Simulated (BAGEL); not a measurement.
# A workflow on C2H3BFN (SMILES FB1C=NC1)

Wanted: a single-point energy (HF/6-31G*), then the energy (NEVPT2(2,2)/6-31G*), then a single-point energy (CASPT2(2,2)/6-31G*) of C2H3BFN. 

The calculation is run with BAGEL 1.2.2.

1 further run of the same task is left out (set aside as unsound or not needed).

**1. The molecule**

The species is C2H3BFN (8 atoms), meant as a singlet with charge 0. SMILES: `FB1C=NC1`. The C5–H7 distance was set to 2.513 Å, away from the relaxed value. At this shape a bond of the SMILES string is far longer than usual.

Bond lengths: F1–B2 1.312 Å, B2–C3 1.553 Å, C3–N4 1.291 Å, B2–C5 1.580 Å, N4–C5 1.510 Å, C3–H6 1.087 Å, C5–H8 1.090 Å. Angles: F1–B2–C3 135.6°, F1–B2–C5 135.3°, C3–B2–C5 86.1°, B2–C3–N4 90.7°, C3–N4–C5 99.2°, B2–C5–N4 82.2°, B2–C3–H6 145.8°, N4–C3–H6 122.6°, B2–C5–H8 118.9°, N4–C5–H8 110.1°.

**2. The energy at HF/6-31G(d) (density fitting with svp-jkfit, spherical functions) (run 1)**

The input, input.json:

```json
{ "bagel" : [

{
  "title" : "molecule",
  "basis" : "6-31gs.json",
  "df_basis" : "svp-jkfit",
  "geometry" : [
    { "atom" : "F", "xyz" : [    -0.96989248,     0.04239979,     4.86316105 ] },
    { "atom" : "B", "xyz" : [    -1.41832449,     1.36993239,     2.81809944 ] },
    { "atom" : "C", "xyz" : [    -0.76995946,     4.07847684,     1.89137775 ] },
    { "atom" : "N", "xyz" : [    -0.79849433,     3.32277536,    -0.42731621 ] },
    { "atom" : "C", "xyz" : [    -1.94291247,     0.73536235,    -0.05144968 ] },
    { "atom" : "H", "xyz" : [    -0.13217689,     5.95384105,     2.43580784 ] },
    { "atom" : "H", "xyz" : [     0.48584859,    -2.70741062,    -2.24159313 ] },
    { "atom" : "H", "xyz" : [    -3.88914140,     0.71816585,    -0.72797164 ] }
  ]
},

{
  "title" : "hf"
},

{
  "title" : "print",
  "file" : "orbitals.molden",
  "orbitals" : "true"
}

]}
```

The basis set 6-31G* is read from a file made from the Basis Set Exchange's data (not shown).

The run is started by

```
$ BAGEL_NUM_THREADS=1 BAGEL input.json > input.out
```

The program printed:

```text
* using 1 threads per process

  ===============================================================
  ===============================================================

  *** Geometry ***

  { "atom" : "F", "xyz" : [     -0.969892,      0.042400,      4.863161 ] },
  { "atom" : "B", "xyz" : [     -1.418324,      1.369932,      2.818099 ] },
  { "atom" : "C", "xyz" : [     -0.769959,      4.078477,      1.891378 ] },
[... 4 lines of this table left out ...]
  { "atom" : "H", "xyz" : [     -3.889141,      0.718166,     -0.727972 ] },

  Number of auxiliary basis functions:      433

  Since a DF basis is specified, we compute 2- and 3-index integrals:
    o Being stored without compression. Storage requirement is 0.020 GB

  Number of basis functions:       76
  Number of electrons      :       36

    * METHOD: MOLECULE                             0.19

  *** RHF ***

  === Nuclear Repulsion ===
   141.8247709817

      * DIIS with orbital gradients will be used.

  === RHF iteration (6-31gs.json) ===
      0       -255.60934760          0.02102030           0.04
      1       -255.74676083          0.01450675           0.04
      2       -255.82231532          0.00231901           0.04
[... 15 lines of this table left out ...]
     18       -255.82659173          0.00000001           0.04
    * SCF iteration converged.

    * Permanent dipole moment:
           (    0.686953,    -0.853003,    -0.841732) a.u.

    * METHOD: HF                                   0.88

    * METHOD: PRINT                                0.02

  ===============================================================
```

Wall time 1.2 s (1 thread of Arm Neoverse V1, shared host); peak memory 0.15 GiB.

**3. A single-point energy at NEVPT2(2,2)/6-31G(d) (density fitting with svp-jkfit, spherical functions) (run 2)**

input.json: that of step 2 with these lines changed.

```diff
@@ -6,2 +6,3 @@
   "df_basis" : "svp-jkfit",
+  "angstrom" : false,
   "geometry" : [
@@ -18,11 +19,7 @@
 
-{
-  "title" : "hf"
-},
+{ "title" : "hf" },
 
-{
-  "title" : "print",
-  "file" : "orbitals.molden",
-  "orbitals" : "true"
-}
+{ "title" : "nevpt2", "nstate" : 1, "nact" : 2, "nclosed" : 17, "active" : [18, 19], "maxiter" : 200, "natocc" : true, "ncore" : 5 },
+
+{ "title" : "print", "file" : "orbitals.molden", "orbitals" : true }
```

The basis set 6-31G* is read from a file made from the Basis Set Exchange's data (not shown).

The run is started by

```
$ BAGEL_NUM_THREADS=1 BAGEL input.json > input.out
```

The program printed:

```text
* using 1 threads per process

  ===============================================================
  ===============================================================

  *** Geometry ***

  { "atom" : "F", "xyz" : [     -0.969892,      0.042400,      4.863161 ] },
  { "atom" : "B", "xyz" : [     -1.418324,      1.369932,      2.818099 ] },
  { "atom" : "C", "xyz" : [     -0.769959,      4.078477,      1.891378 ] },
[... 4 lines of this table left out ...]
  { "atom" : "H", "xyz" : [     -3.889141,      0.718166,     -0.727972 ] },

[... 23 lines left out ...]
    * SCF iteration converged.
[... 1 line left out ...]
    * Permanent dipole moment:
[... 28 lines left out ...]
    * Second-order optimization converged. *
[... 9 lines left out ...]
     * ci vector, state   0, <S^2> = 0.0000
       2.     0.8722134513
       .2    -0.4891254394

  === DF-NEVPT2 calculation ===

    * 3-index integral transformation done
    * assembly done

      NEVPT2 correlation energy:   -0.6264350277      0.16

          (+0)     -0.5732105418
          (+0)'    -0.0086845124
          (+1)     -0.0128774692
          (+1)'    -0.0000000000
          (+2)     -0.0001948005
          (-1)     -0.0311009024
          (-1)'     0.0000000000
          (-2)     -0.0003668015

      NEVPT2 total energy:       -256.5444272422

    * METHOD: NEVPT2                               2.35

    * METHOD: PRINT                                0.02

  ===============================================================
```

Wall time 3.6 s (1 thread of Arm Neoverse V1, shared host); peak memory 0.15 GiB.

**4. A single-point energy at CASPT2(2,2)/6-31G(d) (density fitting with svp-jkfit, spherical functions) (run 3)**

The input, input.json:

```json
{ "bagel": [

{
  "title": "molecule",
  "basis": "6-31gs.json",
  "df_basis": "svp-jkfit",
  "angstrom": false,
  "geometry": [
    { "atom": "F", "xyz": [ -0.96989248,  0.04239979,  4.86316105 ] },
    { "atom": "B", "xyz": [ -1.41832449,  1.36993239,  2.81809944 ] },
    { "atom": "C", "xyz": [ -0.76995946,  4.07847684,  1.89137775 ] },
    { "atom": "N", "xyz": [ -0.79849433,  3.32277536, -0.42731621 ] },
    { "atom": "C", "xyz": [ -1.94291247,  0.73536235, -0.05144968 ] },
    { "atom": "H", "xyz": [ -0.13217689,  5.95384105,  2.43580784 ] },
    { "atom": "H", "xyz": [  0.48584859, -2.70741062, -2.24159313 ] },
    { "atom": "H", "xyz": [ -3.88914140,  0.71816585, -0.72797164 ] }
  ]
},
{
  "title": "hf",
  "charge": 0
},
{
  "title": "casscf",
  "nstate": 1,
  "nact": 2,
  "nclosed": 17,
  "charge": 0,
  "active": [18, 19],
  "maxiter": 200,
  "natocc": true
},
{
  "title": "print",
  "file": "orbitals.molden",
  "orbitals": true
},
{
  "title": "smith",
  "method": "caspt2",
  "ms": true,
  "xms": true,
  "sssr": true,
  "shift": 0.2,
  "shift_imag": true,
  "ncore": 5
}

]}
```

The basis set 6-31G* is read from a file made from the Basis Set Exchange's data (not shown).

The run is started by

```
$ BAGEL_NUM_THREADS=1 BAGEL input.json > input.out
```

The program printed:

```text
* using 1 threads per process

  ===============================================================
  ===============================================================

  *** Geometry ***

  { "atom" : "F", "xyz" : [     -0.969892,      0.042400,      4.863161 ] },
  { "atom" : "B", "xyz" : [     -1.418324,      1.369932,      2.818099 ] },
  { "atom" : "C", "xyz" : [     -0.769959,      4.078477,      1.891378 ] },
[... 4 lines of this table left out ...]
  { "atom" : "H", "xyz" : [     -3.889141,      0.718166,     -0.727972 ] },

[... 25 lines left out ...]
    * Permanent dipole moment:
[... 37 lines left out ...]
     * ci vector, state   0, <S^2> = 0.0000
[... 21 lines left out ...]
       #      aibj      arbs      arbi      airj      risj      airs      arst      rist         Etot      error   time
[... 8 lines left out ...]
      ------------------------------------------------------------------------------------------------------------------

    * CASPT2 energy : state  0     -256.5504081428
        w/o shift correction       -256.5470597758
        reference weight              0.8293877866

    * METHOD: SMITH                                0.59

  ===============================================================
```

Run time: 4.2 s. Hardware: 1 thread of Arm Neoverse V1, shared host; peak memory 0.17 GiB.

**5. Outcome**

```
                               quantity          value
         run 1, HF/6-31G*: total energy  -255.82659 Eh
        run 1, HF/6-31G*: dipole moment         3.51 D
          run 1, HF/6-31G*: HOMO energy       -8.46 eV
          run 1, HF/6-31G*: LUMO energy        0.07 eV
        run 1, HF/6-31G*: HOMO–LUMO gap        8.54 eV
run 2, NEVPT2(2,2)/6-31G*: total energy  -256.54443 Eh
run 3, CASPT2(2,2)/6-31G*: total energy  -256.55041 Eh
```
